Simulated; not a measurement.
# Te2MoHC: the cost of one run

Program: an electronic-structure code. Level of theory: DFT PBE+D3(BJ), scalar-relativistic, plane waves, PAW. These are calculated values, not measurements.

6 further runs of the same task are left out: 6 set aside as unsound or not needed.

**1. The system as given**

The structure is hexagonal, space group P6_3/mmc (No. 194). Conventional cell: a = 3.496 Å, b = 3.496 Å, c = 13.703 Å, α = 90.00°, β = 90.00°, γ = 120.00°. Te (site symmetry 3m) has 3 Mo at 2.72 Å in its first shell of neighbours. Mo (site symmetry -6m2) has 6 Te at 2.72 Å in its first shell of neighbours.

Structure file:

```cif
data_structure
_symmetry_space_group_name_H-M 'P 1'
_symmetry_Int_Tables_number 1
_cell_length_a 3.4965
_cell_length_b 3.4965
_cell_length_c 13.7032
_cell_angle_alpha 90.000
_cell_angle_beta 90.000
_cell_angle_gamma 120.000
_cell_volume 145.08
loop_
_atom_site_label
_atom_site_type_symbol
_atom_site_fract_x
_atom_site_fract_y
_atom_site_fract_z
_atom_site_occupancy
Te1 Te 0.33333 0.66667 0.61737 1
Te2 Te 0.66667 0.33333 0.11737 1
Te3 Te 0.33333 0.66667 0.88263 1
Te4 Te 0.66667 0.33333 0.38263 1
Mo1 Mo 0.33333 0.66667 0.25000 1
Mo2 Mo 0.66667 0.33333 0.75000 1
```

It is the result of an earlier relaxation at this level (volume 24.18 Å³/atom; gap on the mesh: 0.68 eV).

**2. The grid**

Atoms count from 1 in the order of the input.

CH is moved over the surface cell; relaxed at each place: the height of the adsorbate's atoms; substrate rigid; the origin of the map has the adsorbate above Te3.

First coordinate, position of C4 along the first surface vector, from above Te3: 6 values from 0.000 to 0.833, periodic. Second coordinate, position of C4 along the second surface vector, from above Te3: 6 values from 0.000 to 0.833, periodic.

Relaxed at each point: the height of the adsorbate's atoms; substrate rigid. Points are written as (first, second).

The two vectors of the plane (Å): (3.504, 0.000, 0.000); (-1.752, 3.034, 0.000).

**3. The run at (0/6, 0/6) of the map's two axes**

input.yaml reads:

```yaml
crystal:
  lattice:
    - [3.5038814672, 0.0, 0.0]
    - [-1.7519407336, 3.0344503624, 0.0]
    - [0.0, 0.0, 20.2338598412]
  atoms:
    - { symbol: Te, position: [0.3333333333, 0.6666666667, 0.1976884307] }
    - { symbol: Mo, position: [0.6666666667, 0.3333333333, 0.2874849369] }
    - { symbol: Te, position: [0.3333333333, 0.6666666667, 0.3772814431] }
    - { symbol: C, position: [0.3333333333, 0.6666666667, 0.4830447536], spin: 1.0 }
    - { symbol: H, position: [0.3333333333, 0.6666666667, 0.537409072] }
basis:
  ecutwfc: 420
kpoints:
  mp_grid: { grid: [9, 9, 1] }
hamiltonian:
  xc: pbe
  pseudopotentials: { kind: paw, paw: { folder: soft_1 } }
  dispersion: d3bj
scf:
  occupations: { method: gaussian, width: 0.05 }
output:
  forces: true
  eigenvalues: true
  populations: true
magnetization:
  spin_polarized: true
relax:
  adjacent_minimum: "off"
  f_tol: 0.025
  max_steps: 16
  constraints: [{ sites: [0, 1, 2] }, { sites: [3, 4], fix: xy }]
efield:
  axis: 3
  dipole_correction: true
  ramp_width: 0.04
```

Started as:

```bash
> dft run input.yaml --threads 1 --pin off --max-ram 3072MiB --backend cpu --events-out ev --progress --plain --runs-dir out
```

What time and memory should one allow on 1 thread of Arm Neoverse V2, shared host?

About 2 min, with a peak of 0.49 GiB.
